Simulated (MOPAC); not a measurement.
**C2H8F2N2Ti (SMILES C[NH][Ti]([F])([F])[NH]C): PM6**

What is the vertical ionisation energy of C2H8F2N2Ti at PM6? 

The calculation is run with MOPAC 23.2.5.

### 1 The structure to begin with

C2H8F2N2Ti has 15 atoms, charge 0, and is taken as a singlet. As SMILES, `C[NH][Ti]([F])([F])[NH]C`. The shape was relaxed beforehand at PM6. This is one conformer, not always the lowest.

Bond lengths: C1–N2 1.472 Å, N2–Ti3 1.855 Å, Ti3–F4 1.850 Å, Ti3–F5 1.821 Å, Ti3–N6 1.882 Å, N6–C7 1.472 Å, C1–H8 1.110 Å, C1–H9 1.108 Å, C1–H10 1.108 Å, N2–H11 1.083 Å, N6–H12 1.072 Å, C7–H13 1.108 Å, C7–H14 1.107 Å, C7–H15 1.108 Å. Some angles: C1–N2–Ti3 158.6°, N2–Ti3–F4 110.1°, N2–Ti3–F5 114.5°, N2–Ti3–N6 114.1°, F4–Ti3–F5 106.1°, F4–Ti3–N6 103.9°, F5–Ti3–N6 107.3°, Ti3–N6–C7 155.7°, C1–N2–H11 110.0°, Ti3–N2–H11 91.3°.

### 2 Vibrational wavenumbers at PM6

Contents of mol.mop:

```
PM6 SINGLET THERMO(298,398,100) FORCE AUX(PRECISION=6) THREADS=1
PM6 frequencies
C[NH][Ti]([F])([F])[NH]C
C 0.215077 1 -2.574073 1 1.023816 1
N 0.388298 1 -1.113922 1 0.965278 1
Ti 1.081757 1 0.523466 1 0.438534 1
F 1.343705 1 1.608416 1 1.913578 1
F 2.691677 1 0.426178 1 -0.407636 1
N -0.068035 1 1.527314 1 -0.662465 1
C -1.303452 1 1.802970 1 -1.412947 1
H 0.896200 1 -3.073376 1 0.303759 1
H -0.813059 1 -2.894130 1 0.764580 1
H 0.450117 1 -2.993816 1 2.022381 1
H -0.277566 1 -0.633046 1 1.671784 1
H 0.612113 1 2.348627 1 -0.774789 1
H -1.117159 1 1.955980 1 -2.494889 1
H -2.012474 1 0.956482 1 -1.330675 1
H -1.833610 1 2.703277 1 -1.043446 1
```

Launch:

```console
$ mopac mol.mop
```

mol.out, cut to the lines that bear on the results:

```text
MOPAC v23.2.5
PM6 CALCULATION RESULTS
[...]
           Empirical Formula: C2 H8 N2 Ti F2  =    15 atoms
      MOLECULAR POINT GROUP   :   C1
[...]
 DIPOLE           X         Y         Z       TOTAL
 POINT-CHG.    -3.082    -2.585     4.774     6.243
 HYBRID         0.590     0.043    -0.531     0.795
 SUM           -2.492    -2.542     4.243     5.538
          GRADIENT NORM =   0.05215
[...]
          ZERO POINT ENERGY      62.024 KCAL/MOL
[...]
 FREQUENCY            62.74         C  1 -- H  8         +14.5% (738.8%)      5.0%
[...]
 FREQUENCY            75.00         N  6 -- C  7         +13.6% (538.8%)      0.0%
[...]
 FREQUENCY          2655.50         C  1 -- H  8         +53.2% ( 75.3%)     98.7%
[...]
 FREQUENCY          2660.36         C  7 -- H 14         +57.0% ( 78.0%)     99.4%
[...]
 FREQUENCY          2752.71         C  1 -- H  8         +35.5% ( 57.4%)     96.3%
[...]
 FREQUENCY          2754.35         C  7 -- H 14         +38.9% ( 60.0%)     96.8%
[...]
   TEMP. (K)   PARTITION FUNCTION   H.O.F.    ENTHALPY  HEAT CAPACITY ENTROPY
                                   KCAL/MOL   CAL/MOLE    CAL/K/MOL  CAL/K/MOL
 298.00  VIB.     0.5112D+04                  5232.5932    30.1478    34.5285
         ROT.     0.5371D+06                   888.2803     2.9808    29.1998
         INT.     0.2746D+10                  6120.8735    33.1286    63.7283
         TRA.     0.1705D+28                  1480.4672     4.9680    40.8437
         TOT.                     -205.158    7601.3407    38.0966   104.5720
 298.00  VIB.     0.5112D+04                  5232.5932    30.1478    34.5285
         ROT.     0.5371D+06                   888.2803     2.9808    29.1998
[...]
           FORCE CONSTANT IN CARTESIAN COORDINATES (Millidynes/A)
    ATOM   CHEMICAL       X               Y               Z
   NUMBER   SYMBOL  FORCE CONSTANT  FORCE CONSTANT  FORCE CONSTANT
      1       C        7.578611        6.293370        5.987234
      2       N        9.358950        4.131355        1.647031
      3      Ti        4.989390        4.913628        4.430975
      4       F        1.183122        0.871649        1.557674
      5       F        0.137766        3.223384        0.408697
      6       N        4.188950        2.502090        8.465066
      7       C        6.281520        6.159547        7.452740
      8       H        1.230249        3.565977        0.515273
      9       H        1.318902        1.324600        2.655853
     10       H        1.319798        1.114529        2.863901
[...]
 * JOB ENDED NORMALLY *
[...]
```

It took 0.28 s on 1 thread of Intel Xeon 6975P-C (Granite Rapids), shared host.

### 3 The doublet cation: a single-point energy at PM6

Contents of input.mop:

```
DISP 1SCF CHARGE=1 PM6 AUX(PRECISION=6) T=10M THREADS=1
C2H8F2N2Ti

C      0.215077 +1    -2.574073 +1     1.023816 +1
N      0.388298 +1    -1.113922 +1     0.965278 +1
Ti     1.081757 +1     0.523466 +1     0.438534 +1
F      1.343705 +1     1.608416 +1     1.913578 +1
F      2.691677 +1     0.426178 +1    -0.407636 +1
N     -0.068035 +1     1.527314 +1    -0.662465 +1
C     -1.303452 +1     1.802970 +1    -1.412947 +1
H      0.896200 +1    -3.073376 +1     0.303759 +1
H     -0.813059 +1    -2.894130 +1     0.764580 +1
H      0.450117 +1    -2.993816 +1     2.022381 +1
H     -0.277566 +1    -0.633046 +1     1.671784 +1
H      0.612113 +1     2.348627 +1    -0.774789 +1
H     -1.117159 +1     1.955980 +1    -2.494889 +1
H     -2.012474 +1     0.956482 +1    -1.330675 +1
H     -1.833610 +1     2.703277 +1    -1.043446 +1
```

Launch:

```console
$ mopac input.mop
```

input.out, cut to the lines that bear on the results:

```text
MOPAC v23.2.5
PM6 CALCULATION RESULTS
[...]
           Empirical Formula: C2 H8 N2 Ti F2  =    15 atoms
      MOLECULAR POINT GROUP   :   C1
[...]
     SCF FIELD WAS ACHIEVED
[...]
                              SUM =         15.51026 KCAL/MOL = FINAL HEAT OF FORMATION
          TOTAL ENERGY            =      -1718.54551 EV
          ELECTRONIC ENERGY       =      -5627.94401 EV
          CORE-CORE REPULSION     =       3909.39850 EV
          COSMO AREA              =        162.94 SQUARE ANGSTROMS
          COSMO VOLUME            =        154.59 CUBIC ANGSTROMS
          IONIZATION POTENTIAL    =         14.209126 EV
          ALPHA SOMO LUMO (EV)    =        -14.210 -6.444
          BETA  SOMO LUMO (EV)    =        -14.209 -8.951
          NO. OF ALPHA ELECTRONS  =         22
          NO. OF BETA  ELECTRONS  =         21
          MOLECULAR WEIGHT        =        145.9954         POINT GROUP:  C1
[...]
              NET ATOMIC CHARGES AND DIPOLE CONTRIBUTIONS
  ATOM NO.   TYPE          CHARGE      No. of ELECS.   s-Pop       p-Pop       d-Pop
    1          C          -0.399632        4.3996     1.10378     3.29585
    2          N          -0.097298        5.0973     1.58553     3.51176
    3         Ti           1.235476        2.7645     0.01942     0.57640     2.16871
    4          F          -0.395902        7.3959     1.93697     5.45893
    5          F          -0.373338        7.3733     1.93392     5.43942
    6          N          -0.433690        5.4337     1.56905     3.86464
    7          C          -0.328048        4.3280     1.08577     3.24228
    8          H           0.230458        0.7695     0.76954
    9          H           0.241238        0.7588     0.75876
   10          H           0.246154        0.7538     0.75385
   11          H           0.267624        0.7324     0.73238
   12          H           0.283323        0.7167     0.71668
[...]
 DIPOLE           X         Y         Z       TOTAL
 POINT-CHG.    -6.254    -6.365    -0.095     8.924
 HYBRID         0.169    -0.082     0.601     0.630
 SUM           -6.085    -6.447     0.507     8.880
[...]
                    (S**2)  =    0.760401
[...]
 * JOB ENDED NORMALLY *
[...]
```

Run time: 0.04 s. Hardware: 1 thread of Intel Xeon 6975P-C (Granite Rapids), shared host.

### 4 What came out

At PM6:

```
                                          quantity            value
                     run 2, PM6: heat of formation  -205.2 kcal/mol
            run 2, PM6: lowest harmonic wavenumber          63 cm⁻¹
           run 2, PM6: highest harmonic wavenumber        2754 cm⁻¹
                     run 2, PM6: zero-point energy     259.5 kJ/mol
                      doublet cation: total energy     -63.15538 Eh
        doublet cation: HOMO energy (over α and β)        -14.21 eV
        doublet cation: LUMO energy (over α and β)         -8.95 eV
                 doublet cation: heat of formation    15.5 kcal/mol
                              doublet cation: ⟨S²⟩            0.760
vertical ionisation energy (to the doublet cation)         9.569 eV
```

**Reading.** Removing an electron at fixed nuclei costs 9.57 eV (221 kcal/mol). All 39 modes (run 2, PM6) are real, so the shape is a minimum at this level.
